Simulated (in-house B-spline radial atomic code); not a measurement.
# Md in a hard spherical wall

Aim: energy and levels of Md squeezed by an impenetrable sphere of shrinking radius. More than one configuration is followed.

Method: non-relativistic PBE, spin-polarised, spherical fractional occupations, point nucleus, basis-set limit. Code: in-house B-spline radial atomic code version 1.

### 1 What is computed

```
element       : mendelevium (Z = 101)
charge        : 0
electrons     : 101
configuration : [Rn] 5f13 7s2
Hamiltonian   : non-relativistic
nucleus       : point
```

The outer shells:

[Rn] 5f13 7s2
```
[Rn] core
5f [↑↓][↑↓][↑↓][↑↓][↑↓][↑↓][↑ ]
7s [↑↓]
```

Where spins are not typed, each open shell is filled with up spins first.

Settings, as recorded:

```ini
Z = 101
electrons = 101.0
configuration = [Rn] 5f13 7s2
hamiltonian = nr
method = pbe,pbe
spin_polarised = True
```

From the earlier run of the reference: total energy -32035.952423 hartree. Levels, eight at most:

```tsv
orbital	occupation	energy (eV)	<r> (bohr)
6s up	1	-39.996	1.502
6s down	1	-39.646	1.506
6p up	3	-23.425	1.707
6p down	3	-23.159	1.713
5f up	7	-15.206	0.9951
5f down	6	-14.589	0.9986
7s up	1	-3.373	4.585
7s down	1	-3.353	4.600
```

### 2 Wall at 8.85 bohr, configuration [Rn] 5f13 7s2

The settings differ from step 1 so:

```diff
@@ -6 +6,2 @@
 spin_polarised = True
+wall_radius = 8.85
```

Main fields of the result record, rounded:

```text
{
  "status": "converged",
  "scf [iteration, energy, orbital gradient]": [
    [1, -32032.6392798, 1.36],
    [2, -32031.2625594, 0.461],
    [3, -32035.3720177, 0.121],
    [4, -32035.8237483, 0.0536],
    [5, -32035.4995424, 0.102],
    [6, -32035.9352922, 0.00954],
    [7, -32035.9388214, 0.000628],
    [8, -32035.938834, 2.76e-05],
    [9, -32035.938834, 1.01e-05],
    [10, -32035.938834, 1.45e-06],
    [11, -32035.938834, 4.5e-08]
  ],
  "energy [hartree]": {"total": -32035.938834, "kinetic": 32030.1461264, "nuclear": -76044.8350553, "coulomb": 12487.1180024, "xc": -508.367907513},
  "orbitals [hartree, bohr; first row names the columns]": [
    ["name", "occ", "eps", "<r>"],
    ["1s up", 1.0, -4481.2454, 0.014962],
    ["1s down", 1.0, -4481.2454, 0.014962],
    ["2s up", 1.0, -791.78724, 0.062399],
    ["2s down", 1.0, -791.78659, 0.062399],
    ["2p up", 3.0, -768.50709, 0.052558],
    ["2p down", 3.0, -768.50672, 0.052558],
    ["3s up", 1.0, -205.39084, 0.15423],
    ["3s down", 1.0, -205.38311, 0.15423],
    ["3p up", 3.0, -193.75977, 0.14591],
    ["3p down", 3.0, -193.75264, 0.14591],
    ["3d up", 5.0, -172.02449, 0.12593],
    ["3d down", 5.0, -172.01921, 0.12593],
    ["4s up", 1.0, -54.049768, 0.32365],
    ["4s down", 1.0, -54.04688, 0.32364],
    ["4p up", 3.0, -48.497785, 0.32153],
    ["4p down", 3.0, -48.494701, 0.32152],
    ["4d up", 5.0, -38.096464, 0.3145],
    ["4d down", 5.0, -38.092773, 0.31448],
    ["5s up", 1.0, -11.670931, 0.65228],
    ["5s down", 1.0, -11.648045, 0.65212],
    ["5p up", 3.0, -9.3931832, 0.6746],
    ["5p down", 3.0, -9.3697267, 0.67444],
    ["4f up", 7.0, -23.537371, 0.29535],
    ["4f down", 7.0, -23.531513, 0.29534],
    ["5d up", 5.0, -5.3396178, 0.7341],
    ["5d down", 5.0, -5.3152505, 0.73399],
    ["6s up", 1.0, -1.4483221, 1.5025],
    ["6s down", 1.0, -1.4354597, 1.5062],
    ["6p up", 3.0, -0.83969416, 1.7085],
    ["6p down", 3.0, -0.82995138, 1.7145],
    ["5f up", 7.0, -0.53712947, 0.99536],
    ["5f down", 6.0, -0.51446625, 0.99891],
    ["7s up", 1.0, -0.10595894, 4.2751],
    ["7s down", 1.0, -0.10517224, 4.2839]
  ],
  "sum_r [bohr^k]": {"-1": 752.9192, "1": 60.25923, "2": 94.9086},
  "pressure [GPa]": 0.3532922,
  "energy_minus_base [hartree]": 0.0135893983
}
```

Wall time 0.15 s (1 thread, shared host).

energy_minus_base is the energy less that of the reference run. pressure is −dE/dV on the wall, from the slope of the orbitals there.

### 3 Wall at 3.86 bohr, configuration [Rn] 5f13 7s2

The settings differ from step 2 so:

```diff
@@ -6,2 +6,2 @@
 spin_polarised = True
-wall_radius = 8.85
+wall_radius = 3.86
```

Main fields:

```text
{
  "status": "converged",
  "scf [iteration, energy, orbital gradient]": [
    [1, -32031.5249298, 1.36],
    [2, -32030.7993788, 0.439],
    [3, -32034.1081695, 0.101],
    [4, -32034.4932425, 0.0455],
    [5, -32034.2804465, 0.0851],
    [6, -32034.5763315, 0.00812],
    [7, -32034.5792623, 0.000541],
    [8, -32034.5792721, 1.61e-05],
    [9, -32034.5792721, 4.8e-06],
    [10, -32034.5792721, 9.22e-08]
  ],
  "energy [hartree]": {"total": -32034.5792721, "kinetic": 32035.0820115, "nuclear": -76082.7421899, "coulomb": 12521.9337067, "xc": -508.852800471},
  "orbitals [hartree, bohr; first row names the columns]": [
    ["name", "occ", "eps", "<r>"],
    ["1s up", 1.0, -4480.8781, 0.014962],
    ["1s down", 1.0, -4480.8781, 0.014962],
    ["2s up", 1.0, -791.42781, 0.062399],
    ["2s down", 1.0, -791.42717, 0.062399],
    ["2p up", 3.0, -768.14655, 0.052559],
    ["2p down", 3.0, -768.14618, 0.052559],
    ["3s up", 1.0, -205.03619, 0.15423],
    ["3s down", 1.0, -205.02855, 0.15423],
    ["3p up", 3.0, -193.4049, 0.14591],
    ["3p down", 3.0, -193.39786, 0.14591],
    ["3d up", 5.0, -171.66925, 0.12593],
    ["3d down", 5.0, -171.66403, 0.12593],
    ["4s up", 1.0, -53.696285, 0.32365],
    ["4s down", 1.0, -53.693438, 0.32364],
    ["4p up", 3.0, -48.144263, 0.32154],
    ["4p down", 3.0, -48.141222, 0.32153],
    ["4d up", 5.0, -37.742898, 0.31451],
    ["4d down", 5.0, -37.739257, 0.31449],
    ["5s up", 1.0, -11.321725, 0.65234],
    ["5s down", 1.0, -11.299069, 0.65219],
    ["5p up", 3.0, -9.0441959, 0.67471],
    ["5p down", 3.0, -9.020977, 0.67455],
    ["4f up", 7.0, -23.184032, 0.29536],
    ["4f down", 7.0, -23.178246, 0.29535],
    ["5d up", 5.0, -4.9915671, 0.73445],
    ["5d down", 5.0, -4.9674594, 0.73435],
    ["6s up", 1.0, -1.1345604, 1.5132],
    ["6s down", 1.0, -1.1220437, 1.5169],
    ["6p up", 3.0, -0.53354961, 1.6947],
    ["6p down", 3.0, -0.52398695, 1.6994],
    ["5f up", 7.0, -0.19800765, 1.0017],
    ["5f down", 6.0, -0.17573525, 1.0051],
    ["7s up", 1.0, 0.66800545, 2.4342],
    ["7s down", 1.0, 0.67212696, 2.4337]
  ],
  "sum_r [bohr^k]": {"-1": 753.2945, "1": 56.58835, "2": 67.23647},
  "pressure [GPa]": 261.9911,
  "energy_minus_base [hartree]": 1.37315124
}
```

It took 0.13 s on 1 thread, shared host.

### 4 Wall at 1.96 bohr, configuration [Rn] 5f13 7s2

The settings differ from step 3 so:

```diff
@@ -6,2 +6,2 @@
 spin_polarised = True
-wall_radius = 3.86
+wall_radius = 1.96
```

Main fields:

```text
{
  "status": "converged",
  "scf [iteration, energy, orbital gradient]": [
    [1, -32002.7024898, 1.35],
    [2, -32004.2873934, 0.215],
    [3, -32004.5106812, 0.0528],
    [4, -32004.5285254, 0.0164],
    [5, -32004.5302057, 0.00682],
    [6, -32004.5304714, 0.000308],
    [7, -32004.5304716, 6.13e-05],
    [8, -32004.5304718, 2.75e-06],
    [9, -32004.5304718, 1.3e-08]
  ],
  "energy [hartree]": {"total": -32004.5304718, "kinetic": 32137.9132124, "nuclear": -76414.6643704, "coulomb": 12786.6052095, "xc": -514.3845232},
  "orbitals [hartree, bohr; first row names the columns]": [
    ["name", "occ", "eps", "<r>"],
    ["1s up", 1.0, -4477.6709, 0.014962],
    ["1s down", 1.0, -4477.6709, 0.014962],
    ["2s up", 1.0, -788.344, 0.062401],
    ["2s down", 1.0, -788.34338, 0.062401],
    ["2p up", 3.0, -765.04617, 0.052561],
    ["2p down", 3.0, -765.04583, 0.052561],
    ["3s up", 1.0, -202.0401, 0.15426],
    ["3s down", 1.0, -202.03258, 0.15426],
    ["3p up", 3.0, -190.40175, 0.14594],
    ["3p down", 3.0, -190.39483, 0.14594],
    ["3d up", 5.0, -168.65351, 0.12595],
    ["3d down", 5.0, -168.64839, 0.12595],
    ["4s up", 1.0, -50.824497, 0.32398],
    ["4s down", 1.0, -50.821783, 0.32397],
    ["4p up", 3.0, -45.270912, 0.32192],
    ["4p down", 3.0, -45.268008, 0.32191],
    ["4d up", 5.0, -34.865286, 0.315],
    ["4d down", 5.0, -34.86178, 0.31499],
    ["5s up", 1.0, -8.766025, 0.65985],
    ["5s down", 1.0, -8.743591, 0.6597],
    ["5p up", 3.0, -6.5171813, 0.68485],
    ["5p down", 3.0, -6.4942033, 0.6847],
    ["4f up", 7.0, -20.294249, 0.29611],
    ["4f down", 7.0, -20.288608, 0.2961],
    ["5d up", 5.0, -2.540432, 0.75188],
    ["5d down", 5.0, -2.5167206, 0.75182],
    ["6s up", 1.0, 1.4285604, 1.2076],
    ["6s down", 1.0, 1.4442388, 1.2081],
    ["6p up", 3.0, 2.3433359, 1.225],
    ["6p down", 3.0, 2.3581281, 1.2255],
    ["5f up", 7.0, 2.1629127, 0.92776],
    ["5f down", 6.0, 2.1858182, 0.92827],
    ["7s up", 1.0, 9.3736701, 1.1963],
    ["7s down", 1.0, 9.3881995, 1.1961]
  ],
  "sum_r [bohr^k]": {"-1": 756.5808, "1": 49.95877, "2": 43.33544},
  "pressure [GPa]": 43436.03,
  "energy_minus_base [hartree]": 31.4219516
}
```

Wall time 0.12 s (1 thread, shared host).

### 5 Wall at 8.85 bohr, configuration [Rn] 5f14 7s1

Settings, as recorded:

```ini
Z = 101
electrons = 101.0
configuration = [Rn] 5f14 7s1
hamiltonian = nr
method = pbe,pbe
spin_polarised = True
wall_radius = 8.85
```

Main fields:

```text
{
  "status": "converged",
  "scf [iteration, energy, orbital gradient]": [
    [1, -32033.3870783, 1.36],
    [2, -32032.7207414, 0.383],
    [3, -32033.8028946, 0.195],
    [4, -32035.0627936, 0.171],
    [5, -31958.4421536, 0.828],
    [6, -32035.3958354, 0.134],
    [7, -32036.1667747, 0.0358],
    [8, -32036.2351343, 0.0133],
    [9, -32036.2400708, 0.00212],
    [10, -32036.2401847, 0.000403],
    [11, -32036.2401868, 7.29e-05],
    [12, -32036.2401869, 2.28e-06],
    [13, -32036.2401869, 2.23e-07]
  ],
  "energy [hartree]": {"total": -32036.2401869, "kinetic": 32030.4096665, "nuclear": -76076.3558338, "coulomb": 12518.568625, "xc": -508.862644679},
  "orbitals [hartree, bohr; first row names the columns]": [
    ["name", "occ", "eps", "<r>"],
    ["1s up", 1.0, -4480.9294, 0.014962],
    ["1s down", 1.0, -4480.9293, 0.014962],
    ["2s up", 1.0, -791.4588, 0.062399],
    ["2s down", 1.0, -791.45874, 0.062399],
    ["2p up", 3.0, -768.18102, 0.052558],
    ["2p down", 3.0, -768.18096, 0.052558],
    ["3s up", 1.0, -205.05014, 0.15423],
    ["3s down", 1.0, -205.05016, 0.15423],
    ["3p up", 3.0, -193.41966, 0.14591],
    ["3p down", 3.0, -193.41967, 0.14591],
    ["3d up", 5.0, -171.68583, 0.12593],
    ["3d down", 5.0, -171.68582, 0.12593],
    ["4s up", 1.0, -53.714379, 0.32364],
    ["4s down", 1.0, -53.714303, 0.32364],
    ["4p up", 3.0, -48.16232, 0.32153],
    ["4p down", 3.0, -48.162246, 0.32153],
    ["4d up", 5.0, -37.760575, 0.31449],
    ["4d down", 5.0, -37.760507, 0.31449],
    ["5s up", 1.0, -11.333789, 0.65271],
    ["5s down", 1.0, -11.333799, 0.65271],
    ["5p up", 3.0, -9.0578328, 0.67526],
    ["5p down", 3.0, -9.0578319, 0.67525],
    ["4f up", 7.0, -23.199138, 0.29536],
    ["4f down", 7.0, -23.199098, 0.29536],
    ["5d up", 5.0, -5.0099163, 0.7358],
    ["5d down", 5.0, -5.0098549, 0.73578],
    ["6s up", 1.0, -1.2237009, 1.5379],
    ["6s down", 1.0, -1.2220576, 1.536],
    ["6p up", 3.0, -0.64303267, 1.7832],
    ["6p down", 3.0, -0.63988378, 1.7764],
    ["5f up", 7.0, -0.24151679, 1.0367],
    ["5f down", 7.0, -0.24084702, 1.0344],
    ["7s up", 1.0, -0.064305542, 4.5631]
  ],
  "sum_r [bohr^k]": {"-1": 753.2312, "1": 58.29846, "2": 82.39491},
  "pressure [GPa]": 0.2902262,
  "energy_minus_base [hartree]": -0.287763547
}
```

Run time: 0.18 s. Hardware: 1 thread, shared host.

### 6 Wall at 3.86 bohr, configuration [Rn] 5f14 7s1

The settings differ from step 5 so:

```diff
@@ -6,2 +6,2 @@
 spin_polarised = True
-wall_radius = 8.85
+wall_radius = 3.86
```

Main fields:

```text
{
  "status": "converged",
  "scf [iteration, energy, orbital gradient]": [
    [1, -32032.600722, 1.36],
    [2, -32032.4858308, 0.369],
    [3, -32034.6019144, 0.118],
    [4, -32035.1286089, 0.0759],
    [5, -32034.045088, 0.166],
    [6, -32035.3677175, 0.014],
    [7, -32035.3780987, 0.00158],
    [8, -32035.3781795, 0.000159],
    [9, -32035.3781809, 1.6e-05],
    [10, -32035.3781809, 2.43e-07]
  ],
  "energy [hartree]": {"total": -32035.3781809, "kinetic": 32033.71244, "nuclear": -76103.7555311, "coulomb": 12543.9034069, "xc": -509.238496769},
  "orbitals [hartree, bohr; first row names the columns]": [
    ["name", "occ", "eps", "<r>"],
    ["1s up", 1.0, -4480.6629, 0.014962],
    ["1s down", 1.0, -4480.6621, 0.014962],
    ["2s up", 1.0, -791.19757, 0.062399],
    ["2s down", 1.0, -791.19703, 0.062399],
    ["2p up", 3.0, -767.91901, 0.052558],
    ["2p down", 3.0, -767.91847, 0.052558],
    ["3s up", 1.0, -204.79212, 0.15423],
    ["3s down", 1.0, -204.79177, 0.15423],
    ["3p up", 3.0, -193.16149, 0.14591],
    ["3p down", 3.0, -193.16112, 0.14591],
    ["3d up", 5.0, -171.42742, 0.12593],
    ["3d down", 5.0, -171.42703, 0.12593],
    ["4s up", 1.0, -53.457404, 0.32365],
    ["4s down", 1.0, -53.456564, 0.32365],
    ["4p up", 3.0, -47.905326, 0.32154],
    ["4p down", 3.0, -47.904473, 0.32153],
    ["4d up", 5.0, -37.503547, 0.3145],
    ["4d down", 5.0, -37.502715, 0.3145],
    ["5s up", 1.0, -11.080247, 0.65278],
    ["5s down", 1.0, -11.078966, 0.65275],
    ["5p up", 3.0, -8.8045511, 0.67538],
    ["5p down", 3.0, -8.8031577, 0.67533],
    ["4f up", 7.0, -22.942218, 0.29537],
    ["4f down", 7.0, -22.941498, 0.29537],
    ["5d up", 5.0, -4.7577343, 0.7362],
    ["5d down", 5.0, -4.7558514, 0.73606],
    ["6s up", 1.0, -1.0052245, 1.5422],
    ["6s down", 1.0, -0.99645768, 1.5372],
    ["6p up", 3.0, -0.4262323, 1.735],
    ["6p down", 3.0, -0.41387758, 1.7249],
    ["5f up", 7.0, 0.0013815611, 1.0342],
    ["5f down", 7.0, 0.006019958, 1.0303],
    ["7s up", 1.0, 0.72037928, 2.4307]
  ],
  "sum_r [bohr^k]": {"-1": 753.5025, "1": 55.82985, "2": 64.06569},
  "pressure [GPa]": 174.2105,
  "energy_minus_base [hartree]": 0.574242466
}
```

It took 0.14 s on 1 thread, shared host.

### 7 Wall at 1.96 bohr, configuration [Rn] 5f14 7s1

The settings differ from step 6 so:

```diff
@@ -6,2 +6,2 @@
 spin_polarised = True
-wall_radius = 3.86
+wall_radius = 1.96
```

Main fields:

```text
{
  "status": "converged",
  "scf [iteration, energy, orbital gradient]": [
    [1, -32009.7831046, 1.35],
    [2, -32011.5037965, 0.196],
    [3, -32011.7115981, 0.0545],
    [4, -32011.7310189, 0.0167],
    [5, -32011.7328291, 0.0069],
    [6, -32011.7331213, 0.000276],
    [7, -32011.7331215, 5.66e-05],
    [8, -32011.7331216, 3.27e-06],
    [9, -32011.7331216, 5.66e-08]
  ],
  "energy [hartree]": {"total": -32011.7331216, "kinetic": 32120.818671, "nuclear": -76413.4640451, "coulomb": 12795.4748192, "xc": -514.562566735},
  "orbitals [hartree, bohr; first row names the columns]": [
    ["name", "occ", "eps", "<r>"],
    ["1s up", 1.0, -4477.652, 0.014962],
    ["1s down", 1.0, -4477.6463, 0.014962],
    ["2s up", 1.0, -788.28381, 0.0624],
    ["2s down", 1.0, -788.28021, 0.0624],
    ["2p up", 3.0, -764.99241, 0.05256],
    ["2p down", 3.0, -764.98871, 0.05256],
    ["3s up", 1.0, -201.94845, 0.15425],
    ["3s down", 1.0, -201.94491, 0.15425],
    ["3p up", 3.0, -190.31175, 0.14593],
    ["3p down", 3.0, -190.30812, 0.14593],
    ["3d up", 5.0, -168.56687, 0.12595],
    ["3d down", 5.0, -168.56343, 0.12595],
    ["4s up", 1.0, -50.729579, 0.32395],
    ["4s down", 1.0, -50.72363, 0.32394],
    ["4p up", 3.0, -45.176174, 0.32188],
    ["4p down", 3.0, -45.170102, 0.32187],
    ["4d up", 5.0, -34.770466, 0.31495],
    ["4d down", 5.0, -34.764439, 0.31494],
    ["5s up", 1.0, -8.6493488, 0.66017],
    ["5s down", 1.0, -8.6393344, 0.66008],
    ["5p up", 3.0, -6.4020142, 0.6854],
    ["5p down", 3.0, -6.3915933, 0.68526],
    ["4f up", 7.0, -20.196773, 0.29606],
    ["4f down", 7.0, -20.191145, 0.29604],
    ["5d up", 5.0, -2.4304788, 0.75338],
    ["5d down", 5.0, -2.4187661, 0.75306],
    ["6s up", 1.0, 1.4835448, 1.2096],
    ["6s down", 1.0, 1.5035347, 1.209],
    ["6p up", 3.0, 2.395832, 1.2267],
    ["6p down", 3.0, 2.4164159, 1.226],
    ["5f up", 7.0, 2.2552406, 0.93245],
    ["5f down", 7.0, 2.2703359, 0.93162],
    ["7s up", 1.0, 9.4318113, 1.1955]
  ],
  "sum_r [bohr^k]": {"-1": 756.569, "1": 49.77227, "2": 42.82927},
  "pressure [GPa]": 35858.2,
  "energy_minus_base [hartree]": 24.2193017
}
```

Wall time 0.11 s (1 thread, shared host).

### 8 Wall at 8.85 bohr, configuration [Rn] 5f13 6d1 7s1

Settings, as recorded:

```ini
Z = 101
electrons = 101.0
configuration = [Rn] 5f13 6d1 7s1
hamiltonian = nr
method = pbe,pbe
spin_polarised = True
wall_radius = 8.85
```

Main fields:

```text
{
  "status": "converged",
  "scf [iteration, energy, orbital gradient]": [
    [1, -32032.6194299, 1.36],
    [2, -32031.1713918, 0.46],
    [3, -32035.1627577, 0.131],
    [4, -32035.7207307, 0.0661],
    [5, -32035.0562299, 0.135],
    [6, -32035.8985875, 0.0122],
    [7, -32035.9050105, 0.00108],
    [8, -32035.9050574, 4.67e-05],
    [9, -32035.9050574, 1.1e-05],
    [10, -32035.9050574, 9.7e-07]
  ],
  "energy [hartree]": {"total": -32035.9050574, "kinetic": 32030.0916602, "nuclear": -76051.4105229, "coulomb": 12493.8752134, "xc": -508.461408078},
  "orbitals [hartree, bohr; first row names the columns]": [
    ["name", "occ", "eps", "<r>"],
    ["1s up", 1.0, -4481.179, 0.014962],
    ["1s down", 1.0, -4481.1789, 0.014962],
    ["2s up", 1.0, -791.71986, 0.062399],
    ["2s down", 1.0, -791.71878, 0.062399],
    ["2p up", 3.0, -768.43968, 0.052558],
    ["2p down", 3.0, -768.43898, 0.052558],
    ["3s up", 1.0, -205.32372, 0.15423],
    ["3s down", 1.0, -205.31597, 0.15423],
    ["3p up", 3.0, -193.69264, 0.14591],
    ["3p down", 3.0, -193.68549, 0.14591],
    ["3d up", 5.0, -171.95729, 0.12593],
    ["3d down", 5.0, -171.95186, 0.12593],
    ["4s up", 1.0, -53.982691, 0.32365],
    ["4s down", 1.0, -53.97956, 0.32364],
    ["4p up", 3.0, -48.430718, 0.32153],
    ["4p down", 3.0, -48.427374, 0.32152],
    ["4d up", 5.0, -38.029402, 0.3145],
    ["4d down", 5.0, -38.02541, 0.31448],
    ["5s up", 1.0, -11.603323, 0.65224],
    ["5s down", 1.0, -11.580114, 0.65209],
    ["5p up", 3.0, -9.3254482, 0.67456],
    ["5p down", 3.0, -9.3016854, 0.6744],
    ["4f up", 7.0, -23.470342, 0.29535],
    ["4f down", 7.0, -23.464246, 0.29534],
    ["5d up", 5.0, -5.271548, 0.73403],
    ["5d down", 5.0, -5.2467812, 0.73386],
    ["6s up", 1.0, -1.3847565, 1.5096],
    ["6s down", 1.0, -1.3619892, 1.5082],
    ["6p up", 3.0, -0.78195953, 1.7268],
    ["6p down", 3.0, -0.75811205, 1.7215],
    ["5f up", 7.0, -0.46960178, 0.99921],
    ["5f down", 6.0, -0.44416394, 0.99891],
    ["6d up", 1.0, -0.036561294, 3.2802],
    ["7s up", 1.0, -0.096374422, 4.3322]
  ],
  "sum_r [bohr^k]": {"-1": 752.9843, "1": 59.42317, "2": 88.52876},
  "pressure [GPa]": 0.2860349,
  "energy_minus_base [hartree]": 0.0473659521
}
```

Run time: 0.15 s. Hardware: 1 thread, shared host.

[end of part 1 of 2]
